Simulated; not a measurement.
**Cs3Zn: one candidate structure**

Where does Cs3Zn go from the start given, BiF3 (D0_3) type (Fm-3m, No. 225)?

Computed with an electronic-structure code (DFT PBE, scalar-relativistic, plane waves, PAW, unless a step's input says otherwise).

### Step 1. The starting structure

The structure is cubic, space group Fm-3m (No. 225). Conventional cell: a = 8.826 Å, b = 8.826 Å, c = 8.826 Å, α = 90.00°, β = 90.00°, γ = 90.00°. Around Cs (site symmetry m-3m) lie 8 Cs at 3.82 Å. Cs (site symmetry -43m) has 4 Cs at 3.82 Å and 4 Zn at 3.82 Å as nearest neighbours. Around Zn (site symmetry m-3m) lie 8 Cs at 3.82 Å.

Coordinates:

```cif
data_structure
_symmetry_space_group_name_H-M 'Fm-3m'
_symmetry_Int_Tables_number 225
_cell_length_a 8.8259
_cell_length_b 8.8259
_cell_length_c 8.8259
_cell_angle_alpha 90.000
_cell_angle_beta 90.000
_cell_angle_gamma 90.000
_cell_volume 687.50
loop_
_atom_site_label
_atom_site_type_symbol
_atom_site_symmetry_multiplicity
_atom_site_Wyckoff_symbol
_atom_site_fract_x
_atom_site_fract_y
_atom_site_fract_z
_atom_site_occupancy
Cs1 Cs 4 b 0.50000 0.00000 0.00000 1
Cs2 Cs 8 c 0.25000 0.75000 0.75000 1
Zn1 Zn 4 a 0.00000 0.00000 0.00000 1
```

### Step 2. Probe: one point at the start

input.yaml reads:

```yaml
crystal:
  lattice:
    - [0.0, 4.4129298486, 4.4129298486]
    - [4.4129298486, 0.0, 4.4129298486]
    - [4.4129298486, 4.4129298486, 0.0]
  atoms:
    - { symbol: Cs, position: [0.5, 0.5, 0.5] }
    - { symbol: Cs, position: [0.25, 0.25, 0.25] }
    - { symbol: Cs, position: [0.75, 0.75, 0.75] }
    - { symbol: Zn, position: [0.0, 0.0, 0.0] }
basis:
  ecutwfc: 420
kpoints:
  mp_grid: { grid: [4, 4, 4] }
hamiltonian:
  xc: pbe
scf:
  occupations: { method: gaussian, width: 0.1 }
  lower_state_search: "off"
output:
  forces: true
  stress: true
  eigenvalues: true
```

Run with:

```
dft run input.yaml --threads 1 --pin off --max-ram 2560MiB --backend cpu --events-out ev --progress --plain --runs-dir out
```

What it wrote (excerpt; [...] marks lines left out):

```text
Warning: RAYON_NUM_THREADS=1 ignored (pool sized by the plan → 1); use --threads N
[...]
Pseudopotentials: kind: paw
Pseudopotential: Cs, paw, valence charge 9, recommended cutoff 420 eV (normal), Cs.paw
Pseudopotential: Zn, paw, valence charge 12, recommended cutoff 420 eV (normal), Zn.paw
Functional definition: PBE
[...]
Crystal: 4 atoms, lattice volume = 171.874 Å³
Basis set: ecut = 420 eV, 3383 PW (Γ), exchange–correlation on 90×90×90 points (8 copies of the dense FFT grid, shifted against one another)
Bands: 24, of which v1, the nominal top of the filled ones, is band 20 counted from 1 (19 counted from 0)
Symmetry: 48 space group operations
Space group: Fm-3m (ITA 225), of the structure as read, at distance tolerance 5.6e-5 Å
k-points: 8 of 64
[...]
SCF iter   1: F=—  HF=-20329.728140 eV  |F-HF|=—  |Δ(HF+E_count)|=         —  Δρ=1.70e-3  dr2=5.44e-3  ethr=1.77e-3  ⟨swp⟩=7.9  Hψ=944  notcnv=0
[...]
SCF iter   7: F=-20329.727151 eV  HF=-20329.727151 eV  |F-HF|=2.24e-9  |Δ(HF+E_count)|=   1.31e-7  Δρ=2.80e-6  dr2=1.23e-8  ethr=2.56e-10  ⟨swp⟩=6.8  Hψ=855  notcnv=0
[...]
SCF converged after 7 iterations
Free energy (F): -20329.727151 eV
[...]
E sigma→0 (E₀):  -20329.713857 eV
Entropy (-TS):   -0.026587 eV (-6.647 meV/atom)
Fermi energy:    7.260352 eV
[...]
--- Forces (eV/Å), atoms counted from 1 ---
  atom   1  Cs     0.00000000    -0.00000000     0.00000000
  atom   2  Cs     0.00000000    -0.00000000     0.00000000
  atom   3  Cs    -0.00000000     0.00000000    -0.00000000
  atom   4  Zn     0.00000000     0.00000000    -0.00000000
[...]
--- Stress (GPa, compression-positive) ---
        3.017832       0.000000      -0.000000
        0.000000       3.017832       0.000000
        0.000000       0.000000       3.017832
  P = ⅓ Tr σ = 3.0178 GPa (30.178 kbar)
--- Band table (eV; the first three rows and the last of 8) ---
  k-point 0: bands = ["-16.7095", "-16.0811", "-16.0650", "-3.7827", "-3.7827", "-3.7827", "-3.2668", "-3.2668", "-3.2668", "-2.5903", "-2.5903", "-2.5903", "0.3230", "0.3230", "0.3398", "0.3398", "0.3398", "3.1834", "7.4900", "7.4900", "7.5507", "7.5507", "7.5507", "8.8956"]
[...]
```

It took 2.3 s on 1 thread of Arm Neoverse V2, shared host; peak memory 0.4 GiB.

Read-out: pressure 3.0 GPa, largest force 0.00 eV/Å, gap on this mesh none (metal). By this gap the next run takes a mesh of 10×10×10.

### Step 3. Full relaxation

input.yaml, as its differences from that of step 2:

```diff
@@ -13,3 +13,3 @@
 kpoints:
-  mp_grid: { grid: [4, 4, 4] }
+  mp_grid: { grid: [10, 10, 10] }
 hamiltonian:
@@ -18,3 +18,2 @@
   occupations: { method: gaussian, width: 0.1 }
-  lower_state_search: "off"
 output:
@@ -23 +22,6 @@
   eigenvalues: true
+relax:
+  adjacent_minimum: "off"
+  f_tol: 0.01
+  max_steps: 80
+  cell: { stress_tol: 0.05 }
```

Run with:

```
dft run input.yaml --threads 1 --pin off --max-ram 2560MiB --backend cpu --events-out ev --progress --plain --runs-dir out
```

What it wrote:

```text
Warning: RAYON_NUM_THREADS=1 ignored (pool sized by the plan → 1); use --threads N
Engine: dft, aarch64-unknown-linux-gnu
[... 4 set-up lines as earlier in the session ...]
  parameter kappa = 0.804
  parameter beta = 0.06672455060314922
  exchange = pbe_x(kappa = kappa, mu = beta*pi^2/3)
  correlation = pbe_c(beta = beta)
Crystal: 4 atoms, lattice volume = 171.874 Å³
Basis set: ecut = 420 eV, 3383 PW (Γ), exchange–correlation on 90×90×90 points (8 copies of the dense FFT grid, shifted against one another)
Bands: 24, of which v1, the nominal top of the filled ones, is band 20 counted from 1 (19 counted from 0)
[... 2 set-up lines as earlier in the session ...]
k-points: 47 of 1000
Non-local potential: Cs, projectors of the file, l = 0: 3, l = 1: 2, l = 2: 2, l = 3: 2
Non-local potential: Zn, projectors of the file, l = 0: 2, l = 1: 2, l = 2: 3, l = 3: 1
PAW form: soft (Blöchl's): semilocal exchange-correlation on the pseudo side does not see the compensation charge
PAW one-centre angular grid: Cs, 194 points (default); XC on 64 Gauss nodes
PAW one-centre angular grid: Zn, 590 points (default); XC on 64 Gauss nodes
Initial density: superposition of atomic densities (neutral atoms: chi_scale 0, normalization atom), corrected by the library's trained network
Initial wavefunctions: pseudopotential atomic-orbital guess
Functional: x = pbe(κ = 0.804, μ = 0.2195149727645171), c = pbe(β = 0.06672455060314922)
SCF iter   1: F=—  HF=-20329.685087 eV  |F-HF|=—  |Δ(HF+E_count)|=         —  Δρ=1.77e-3  dr2=6.35e-3  ethr=1.77e-3  ⟨swp⟩=8.0  Hψ=5625  notcnv=0
preconditioner: auto → Kerker (q_TF=auto, 2.131 Å⁻¹)  [metal: Δε(μ)=0.003 eV  Ē_g=9.182 eV  σ=0.100 eV  W_gap=0.02  n_scr=26 (ndim 8)  ℏωp=16.3 eV  f_vac=0.000  D(μ)=7.17/eV (n_scr^D=58)]
SCF iter   2: F=—  HF=-20329.684121 eV  |F-HF|=—  |Δ(HF+E_count)|=   9.67e-4  Δρ=1.01e-3  dr2=2.58e-3  ethr=1.63e-5  ⟨swp⟩=2.5  Hψ=2341  notcnv=0
SCF iter   3: F=—  HF=-20329.683911 eV  |F-HF|=—  |Δ(HF+E_count)|=   2.09e-4  Δρ=2.56e-4  dr2=2.80e-4  ethr=6.61e-6  ⟨swp⟩=2.7  Hψ=1778  notcnv=0
SCF iter   4: F=—  HF=-20329.683890 eV  |F-HF|=—  |Δ(HF+E_count)|=   2.09e-5  Δρ=9.61e-5  dr2=2.81e-5  ethr=7.18e-7  ⟨swp⟩=2.8  Hψ=1961  notcnv=0
SCF iter   5: F=—  HF=-20329.683937 eV  |F-HF|=—  |Δ(HF+E_count)|=   4.68e-5  Δρ=8.67e-5  dr2=8.26e-6  ethr=7.21e-8  ⟨swp⟩=2.8  Hψ=2016  notcnv=0
SCF iter   6: F=—  HF=-20329.683932 eV  |F-HF|=—  |Δ(HF+E_count)|=   5.57e-6  Δρ=3.66e-5  dr2=1.12e-6  ethr=2.12e-8  ⟨swp⟩=2.0  Hψ=1407  notcnv=0
SCF iter   7: F=-20329.683932 eV  HF=-20329.683932 eV  |F-HF|=2.26e-8  |Δ(HF+E_count)|=   5.72e-7  Δρ=5.40e-6  dr2=4.62e-8  ethr=2.56e-10  ⟨swp⟩=3.9  Hψ=5130  notcnv=0
SCF 1 converged in 7 iterations: F = -20329.683932 eV  dr2 = 4.62e-8
relax step   1: F+E_penalty+E_count = -20329.68393227 eV  Δ(F+E_penalty+E_count) = +0.000e0 eV  max|allowed force component| = 8.095e-18 eV/Å  Δτ_max = 0.0000 Å  P = +3.196 GPa  Ω = 171.874 Å³  (7 SCF iters, dr2 threshold 1.00e-7 eV, accepted)
Crystal: 4 atoms, lattice volume = 188.474 Å³
Basis set: ecut = 420 eV, 3695 PW (Γ), exchange–correlation on 90×90×90 points (8 copies of the dense FFT grid, shifted against one another)
Initial density: handed on by an earlier stage of this run
Initial wavefunctions: those handed on with the density
iter 1 solved again at ethr=7.11e-5 eV; its pass at ethr=3.10e-3 eV (dr2=2.77e-2 eV) is discarded
SCF iter   1: F=—  HF=-20329.972117 eV  |F-HF|=—  |Δ(HF+E_count)|=         —  Δρ=3.70e-3  dr2=3.24e-2  ethr=7.11e-5  ⟨swp⟩=2.0  Hψ=7382  notcnv=0
preconditioner: auto → Kerker (q_TF=auto, 2.098 Å⁻¹)  [metal: Δε(μ)=0.007 eV  Ē_g=9.275 eV  σ=0.100 eV  W_gap=0.04  n_scr=26 (ndim 8)  ℏωp=15.5 eV  f_vac=0.000  D(μ)=7.46/eV (n_scr^D=58)]
SCF iter   2: F=—  HF=-20329.964141 eV  |F-HF|=—  |Δ(HF+E_count)|=   7.98e-3  Δρ=1.37e-3  dr2=4.57e-3  ethr=7.11e-5  ⟨swp⟩=2.0  Hψ=1434  notcnv=0
SCF iter   3: F=—  HF=-20329.962163 eV  |F-HF|=—  |Δ(HF+E_count)|=   1.98e-3  Δρ=9.27e-4  dr2=3.30e-3  ethr=1.17e-5  ⟨swp⟩=2.0  Hψ=1739  notcnv=0
SCF iter   4: F=—  HF=-20329.961225 eV  |F-HF|=—  |Δ(HF+E_count)|=   9.38e-4  Δρ=3.52e-4  dr2=1.62e-4  ethr=8.46e-6  ⟨swp⟩=2.0  Hψ=1512  notcnv=0
SCF iter   5: F=—  HF=-20329.961338 eV  |F-HF|=—  |Δ(HF+E_count)|=   1.13e-4  Δρ=1.20e-4  dr2=2.47e-5  ethr=4.16e-7  ⟨swp⟩=2.6  Hψ=1950  notcnv=0
SCF iter   6: F=—  HF=-20329.961338 eV  |F-HF|=—  |Δ(HF+E_count)|=   2.50e-7  Δρ=2.96e-5  dr2=3.13e-6  ethr=6.34e-8  ⟨swp⟩=2.0  Hψ=1482  notcnv=0
SCF iter   7: F=-20329.961338 eV  HF=-20329.961338 eV  |F-HF|=8.34e-8  |Δ(HF+E_count)|=   1.44e-7  Δρ=6.25e-6  dr2=1.91e-7  ethr=1.03e-9  ⟨swp⟩=6.0  Hψ=6584  notcnv=0
SCF 2 converged in 7 iterations: F = -20329.961338 eV  dr2 = 1.91e-7
relax step   2: F+E_penalty+E_count = -20329.96133763 eV  Δ(F+E_penalty+E_count) = -2.774e-1 eV  max|allowed force component| = 1.735e-17 eV/Å  Δτ_max = 0.0000 Å  P = +2.234 GPa  Ω = 188.474 Å³  energy of the carried Pulay correction = -6.680e-4 eV  (7 SCF iters, dr2 threshold 4.00e-7 eV, accepted)
Crystal: 4 atoms, lattice volume = 216.487 Å³
Basis set: ecut = 420 eV, 4279 PW (Γ), exchange–correlation on 90×90×90 points (8 copies of the dense FFT grid, shifted against one another)
iter 1 solved again at ethr=1.86e-4 eV; its pass at ethr=3.10e-3 eV (dr2=7.24e-2 eV) is discarded
SCF iter   1: F=—  HF=-20330.275568 eV  |F-HF|=—  |Δ(HF+E_count)|=         —  Δρ=4.80e-3  dr2=6.89e-2  ethr=1.86e-4  ⟨swp⟩=1.4  Hψ=7598  notcnv=0
preconditioner: auto → Kerker (q_TF=auto, 2.050 Å⁻¹)  [metal: Δε(μ)=0.017 eV  Ē_g=9.299 eV  σ=0.100 eV  W_gap=0.10  n_scr=26 (ndim 8)  ℏωp=14.5 eV  f_vac=0.000  D(μ)=6.41/eV (n_scr^D=58)]
SCF iter   2: F=—  HF=-20330.258158 eV  |F-HF|=—  |Δ(HF+E_count)|=   1.74e-2  Δρ=1.80e-3  dr2=1.04e-2  ethr=1.77e-4  ⟨swp⟩=2.0  Hψ=1469  notcnv=0
SCF iter   3: F=—  HF=-20330.254119 eV  |F-HF|=—  |Δ(HF+E_count)|=   4.04e-3  Δρ=1.21e-3  dr2=6.73e-3  ethr=2.67e-5  ⟨swp⟩=2.0  Hψ=1751  notcnv=0
SCF iter   4: F=—  HF=-20330.252315 eV  |F-HF|=—  |Δ(HF+E_count)|=   1.80e-3  Δρ=4.80e-4  dr2=3.19e-4  ethr=1.73e-5  ⟨swp⟩=2.0  Hψ=1490  notcnv=0
SCF iter   5: F=—  HF=-20330.252519 eV  |F-HF|=—  |Δ(HF+E_count)|=   2.04e-4  Δρ=1.79e-4  dr2=5.28e-5  ethr=8.19e-7  ⟨swp⟩=3.0  Hψ=2473  notcnv=0
SCF iter   6: F=—  HF=-20330.252512 eV  |F-HF|=—  |Δ(HF+E_count)|=   6.99e-6  Δρ=3.39e-5  dr2=3.60e-6  ethr=1.36e-7  ⟨swp⟩=2.0  Hψ=1468  notcnv=0
SCF iter   7: F=-20330.252513 eV  HF=-20330.252513 eV  |F-HF|=1.05e-7  |Δ(HF+E_count)|=   9.39e-7  Δρ=6.98e-6  dr2=2.76e-7  ethr=1.03e-9  ⟨swp⟩=6.4  Hψ=6917  notcnv=0
SCF 3 converged in 7 iterations: F = -20330.252513 eV  dr2 = 2.76e-7
relax step   3: F+E_penalty+E_count = -20330.25251325 eV  Δ(F+E_penalty+E_count) = -2.912e-1 eV  max|allowed force component| = 6.129e-17 eV/Å  Δτ_max = 0.0000 Å  P = +1.193 GPa  Ω = 216.487 Å³  energy of the carried Pulay correction = -1.667e-3 eV  (7 SCF iters, dr2 threshold 4.00e-7 eV, accepted)
[... from here on, the SCF cycles and remarks between the steps are left out ...]
relax step   4: F+E_penalty+E_count = -20330.40337990 eV  Δ(F+E_penalty+E_count) = -1.509e-1 eV  max|allowed force component| = 3.585e-17 eV/Å  Δτ_max = 0.0000 Å  P = +0.426 GPa  Ω = 247.148 Å³  energy of the carried Pulay correction = -2.609e-3 eV  (7 SCF iters, dr2 threshold 4.00e-7 eV, accepted)
relax step   5: F+E_penalty+E_count = -20330.42666265 eV  Δ(F+E_penalty+E_count) = -2.328e-2 eV  max|allowed force component| = 4.742e-17 eV/Å  Δτ_max = 0.0000 Å  P = -0.068 GPa  Ω = 268.168 Å³  energy of the carried Pulay correction = -3.182e-3 eV  (7 SCF iters, dr2 threshold 4.00e-7 eV, accepted)
relax step   6: F+E_penalty+E_count = -20330.42732566 eV  Δ(F+E_penalty+E_count) = -6.630e-4 eV  max|allowed force component| = 3.932e-17 eV/Å  Δτ_max = 0.0000 Å  P = +0.007 GPa  Ω = 265.074 Å³  energy of the carried Pulay correction = -3.101e-3 eV  (7 SCF iters, dr2 threshold 1.15e-8 eV, accepted)
relax step   7: F+E_penalty+E_count = -20330.47879515 eV  Δ(F+E_penalty+E_count) = -5.147e-2 eV  max|allowed force component| = 4.568e-17 eV/Å  Δτ_max = 0.0000 Å  P = +0.376 GPa  Ω = 265.074 Å³  stress off target by 3.76e-1 GPa  SCF on the basis re-selected at this cell (its energy is not comparable with the rows above)  (10 SCF iters)
relax step   8: F+E_penalty+E_count = -20330.50441350 eV  Δ(F+E_penalty+E_count) = -2.562e-2 eV  max|allowed force component| = 4.395e-17 eV/Å  Δτ_max = 0.0000 Å  P = +0.242 GPa  Ω = 278.680 Å³  energy of the carried Pulay correction = -4.340e-4 eV  (7 SCF iters, dr2 threshold 3.54e-7 eV, accepted)
relax step   9: F+E_penalty+E_count = -20330.52604444 eV  Δ(F+E_penalty+E_count) = -2.163e-2 eV  max|allowed force component| = 3.296e-17 eV/Å  Δτ_max = 0.0000 Å  P = +0.030 GPa  Ω = 307.013 Å³  energy of the carried Pulay correction = -1.792e-3 eV  (8 SCF iters, dr2 threshold 1.46e-7 eV, accepted)
relax step  10: F+E_penalty+E_count = -20330.52621619 eV  Δ(F+E_penalty+E_count) = -1.717e-4 eV  max|allowed force component| = 2.255e-17 eV/Å  Δτ_max = 0.0000 Å  P = +0.001 GPa  Ω = 311.463 Å³  energy of the carried Pulay correction = -2.050e-3 eV  (11 SCF iters, accepted)
Basis set: ecut = 420 eV, 6081 PW (Γ), exchange–correlation on 108×108×108 points (8 copies of the dense FFT grid, shifted against one another)
iter 1 solved again at ethr=9.49e-7 eV; its pass at ethr=3.10e-3 eV (dr2=3.70e-4 eV) is discarded
SCF iter   1: F=—  HF=-20330.507001 eV  |F-HF|=—  |Δ(HF+E_count)|=         —  Δρ=4.12e-4  dr2=1.86e-5  ethr=9.49e-7  ⟨swp⟩=4.7  Hψ=9235  notcnv=0
preconditioner: auto → Kerker (q_TF=auto, 1.930 Å⁻¹)  [metal: Δε(μ)=0.020 eV  Ē_g=9.067 eV  σ=0.100 eV  W_gap=0.11  n_scr=26 (ndim 8)  ℏωp=12.1 eV  f_vac=0.000  D(μ)=3.52/eV (n_scr^D=14)]
SCF iter   2: F=—  HF=-20330.522513 eV  |F-HF|=—  |Δ(HF+E_count)|=   1.55e-2  Δρ=2.12e-4  dr2=6.48e-6  ethr=4.76e-8  ⟨swp⟩=2.2  Hψ=1962  notcnv=0
SCF iter   3: F=—  HF=-20330.527347 eV  |F-HF|=—  |Δ(HF+E_count)|=   4.83e-3  Δρ=4.54e-5  dr2=7.30e-7  ethr=1.66e-8  ⟨swp⟩=2.0  Hψ=1856  notcnv=0
SCF iter   4: F=—  HF=-20330.527514 eV  |F-HF|=—  |Δ(HF+E_count)|=   1.67e-4  Δρ=1.14e-5  dr2=1.40e-7  ethr=1.87e-9  ⟨swp⟩=2.0  Hψ=1483  notcnv=0
SCF iter   5: F=—  HF=-20330.527524 eV  |F-HF|=—  |Δ(HF+E_count)|=   1.00e-5  Δρ=3.46e-6  dr2=4.92e-8  ethr=3.58e-10  ⟨swp⟩=2.0  Hψ=1504  notcnv=0
SCF iter   6: F=—  HF=-20330.527524 eV  |F-HF|=—  |Δ(HF+E_count)|=   7.59e-7  Δρ=1.01e-6  dr2=8.16e-9  ethr=1.26e-10  ⟨swp⟩=2.9  Hψ=2093  notcnv=0
SCF iter   7: F=—  HF=-20330.527524 eV  |F-HF|=—  |Δ(HF+E_count)|=   1.35e-8  Δρ=4.07e-7  dr2=1.25e-9  ethr=2.09e-11  ⟨swp⟩=3.0  Hψ=2018  notcnv=0
SCF iter   8: F=—  HF=-20330.527524 eV  |F-HF|=—  |Δ(HF+E_count)|=   5.83e-9  Δρ=1.03e-7  dr2=9.98e-11  ethr=3.21e-12  ⟨swp⟩=2.0  Hψ=1935  notcnv=0
SCF iter   9: F=-20330.527524 eV  HF=-20330.527524 eV  |F-HF|=3.64e-12  |Δ(HF+E_count)|=  5.46e-11  Δρ=5.88e-8  dr2=2.68e-11  ethr=1.00e-12  ⟨swp⟩=5.2  Hψ=4225  notcnv=0
SCF 11 converged in 9 iterations: F = -20330.527524 eV  dr2 = 2.68e-11
relax step  11: F+E_penalty+E_count = -20330.52752449 eV  Δ(F+E_penalty+E_count) = -1.308e-3 eV  max|allowed force component| = 2.024e-17 eV/Å  Δτ_max = 0.0000 Å  P = -0.000 GPa  Ω = 311.463 Å³  stress off target by 3.70e-4 GPa  SCF on the basis re-selected at this cell (its energy is not comparable with the rows above)  (9 SCF iters)
basis re-selected at this cell: Δ(F+E_penalty+E_count) = -1.308e-3 eV, ΔP = -0.002 GPa vs the last step (what re-selecting the basis moved, of the pressure what is left beyond the Pulay correction that the steps carried, after the strain that the cell walked since its last selection, with what the two solves' SCF thresholds leave and, on support functions, any second-order correction that the steps lacked; it is no measure of the basis error at this ecutwfc). The dense FFT grid was sized anew with the basis: this SCF ran on 54×54×54 points, the steps before it on 50×50×50, so part of this shift can come from that change (see relax.cell in the input reference). This SCF's stress stands 3.70e-4 GPa from its target on what of the cell is left free (relax.cell.stress_tol is 5.00e-2 GPa) and its largest allowed force component is 2.02e-17 eV/Å (relax.f_tol is 1.00e-2 eV/Å): within both
SCF converged after 9 iterations
Free energy (F): -20330.527524 eV
Harris-Foulkes:  -20330.527524 eV  (|F-HF|=3.64e-12)
Internal energy: -20330.509962 eV  (E = F + TS)
E sigma→0 (E₀):  -20330.518743 eV
Entropy (-TS):   -0.017563 eV (-4.391 meV/atom)
Fermi energy:    3.342679 eV
--- Per-component energies (eV) ---
  E_band       = -287.222848
  E_kinetic    = 551.767739
  E_local      = -3410.150687  (includes V_loc(G=0)·N_el)
  E_nonlocal   = 703.545836
  E_hartree    = 1374.274426
  E_xc         = -654.554833
  E_vxc        = -423.536315  (∫ρ·V_xc dr)
  E_paw        = -17026.877168  (= ΣΔE_a)
  E_vpaw       = -457.397709  (= ΣTr[D̂ρ^β])
  E_aug_tail   = -0.000365  (compensation charges beyond the density's cutoff)
  E_ewald      = -1868.514911
  E_smearing   = -0.017563  (= −TS)
  E_closure    = -0.000000  (closes the sum)
  Σ components = -20330.527524   (vs F -20330.527524, Δ=0.00e0)
--- Forces (eV/Å), atoms counted from 1 ---
  atom   1  Cs     0.00000000    -0.00000000    -0.00000000
  atom   2  Cs    -0.00000000    -0.00000000    -0.00000000
  atom   3  Cs     0.00000000     0.00000000     0.00000000
  atom   4  Zn     0.00000000    -0.00000000     0.00000000
  max |Σ_I F_I| component: 6.94e-18 eV/Å
--- Stress (GPa, compression-positive) ---
       -0.000370       0.000000       0.000000
        0.000000      -0.000370       0.000000
        0.000000      -0.000000      -0.000370
  P = ⅓ Tr σ = -0.0004 GPa (-0.004 kbar)
--- Band table (eV; the first three rows and the last of 47) ---
  k-point 0: bands = ["-20.8048", "-20.4768", "-20.4708", "-7.6608", "-7.6608", "-7.6608", "-7.3346", "-7.3346", "-7.3346", "-7.2329", "-7.2329", "-7.2329", "-3.8426", "-3.8426", "-3.8426", "-3.8418", "-3.8418", "-0.3231", "2.8819", "3.6964", "3.6964", "3.6964", "4.0478", "4.0478"]
  k-point 1: bands = ["-20.8047", "-20.4767", "-20.4710", "-7.6625", "-7.6625", "-7.6619", "-7.3317", "-7.3317", "-7.3279", "-7.2394", "-7.2341", "-7.2341", "-3.8427", "-3.8427", "-3.8427", "-3.8418", "-3.8418", "-0.3007", "2.7681", "3.6612", "3.6612", "3.8786", "4.1333", "4.1333"]
  k-point 2: bands = ["-20.8044", "-20.4765", "-20.4715", "-7.6669", "-7.6669", "-7.6639", "-7.3239", "-7.3239", "-7.3110", "-7.2565", "-7.2374", "-7.2374", "-3.8430", "-3.8427", "-3.8427", "-3.8417", "-3.8417", "-0.2417", "2.5898", "3.6109", "3.6109", "4.1846", "4.3229", "4.3229"]
  k-point 46: bands = ["-20.8032", "-20.4751", "-20.4743", "-7.7010", "-7.6769", "-7.6564", "-7.3501", "-7.2738", "-7.2654", "-7.2620", "-7.2549", "-7.2522", "-3.8435", "-3.8433", "-3.8430", "-3.8417", "-3.8415", "-0.0497", "2.8349", "3.0730", "3.2773", "3.9812", "4.5050", "4.7321"]
--- Relaxed structure (9 steps of the walk, 9 accepted, 2 SCFs on fresh bases) ---
  F+E_penalty+E_count = -20330.52752449 eV   max|allowed force component| = 2.024e-17 eV/Å   (the final SCF, on the basis selected at the relaxed cell)
  cell:  # Å, volume = 311.4631 Å³
    - [-2.847039313489857e-33, 5.380122860045786, 5.380122860045786]
    - [5.380122860045786, -4.0062360707547116e-33, 5.380122860045786]
    - [5.380122860045786, 5.380122860045786, -7.515673748520998e-34]
  atoms:
    - { symbol: Cs, position: [0.5, 0.5, 0.5] }
    - { symbol: Cs, position: [0.25, 0.25, 0.25] }
    - { symbol: Cs, position: [0.7500000000000001, 0.7500000000000001, 0.7500000000000001] }
    - { symbol: Zn, position: [-1.1802189963875338e-35, 2.642831048455996e-34, 1.262298024393901e-34] }
```

Run time: 3.2 min. Hardware: 1 thread of Arm Neoverse V2, shared host; peak memory 0.67 GiB.

Step by step:

```
step  energy from step 1 (eV/cell)  largest force component (eV/Å)  pressure (GPa)  volume (Å³)
   1                        0.0000                          0.0000            3.20       171.87
   2                       -0.2774                          0.0000            2.23       188.47
   3                       -0.5686                          0.0000            1.19       216.49
   4                       -0.7194                          0.0000            0.43       247.15
   5                       -0.7427                          0.0000           -0.07       268.17
   6                       -0.7434                          0.0000            0.01       265.07
   7                       -0.7949                          0.0000            0.38       265.07
   8                       -0.8205                          0.0000            0.24       278.68
   9                       -0.8421                          0.0000            0.03       307.01
  10                       -0.8423                          0.0000            0.00       311.46
  11                       -0.8436                          0.0000            0.00       311.46
```

Step 1 is the start. Steps 7, 11 each repeat the geometry before them on a plane-wave basis chosen anew, so the energy can jump there without any move.

Lengths and angles in the start's conventional setting:

|  | before | after | change |
| --- | --- | --- | --- |
| a (Å) | 8.826 | 10.760 | +21.9 % |
| b (Å) | 8.826 | 10.760 | +21.9 % |
| c (Å) | 8.826 | 10.760 | +21.9 % |
| volume (Å³/atom) | 42.97 | 77.87 | +81.2 % |
| shortest distance (Å) | 3.822 | 4.659 | +21.9 % |
| space group (0.01 Å) | Fm-3m | Fm-3m | same |

The run keeps the 48 symmetry operations of the start, so it could not have lowered the symmetry.

[end of part 1 of 2]
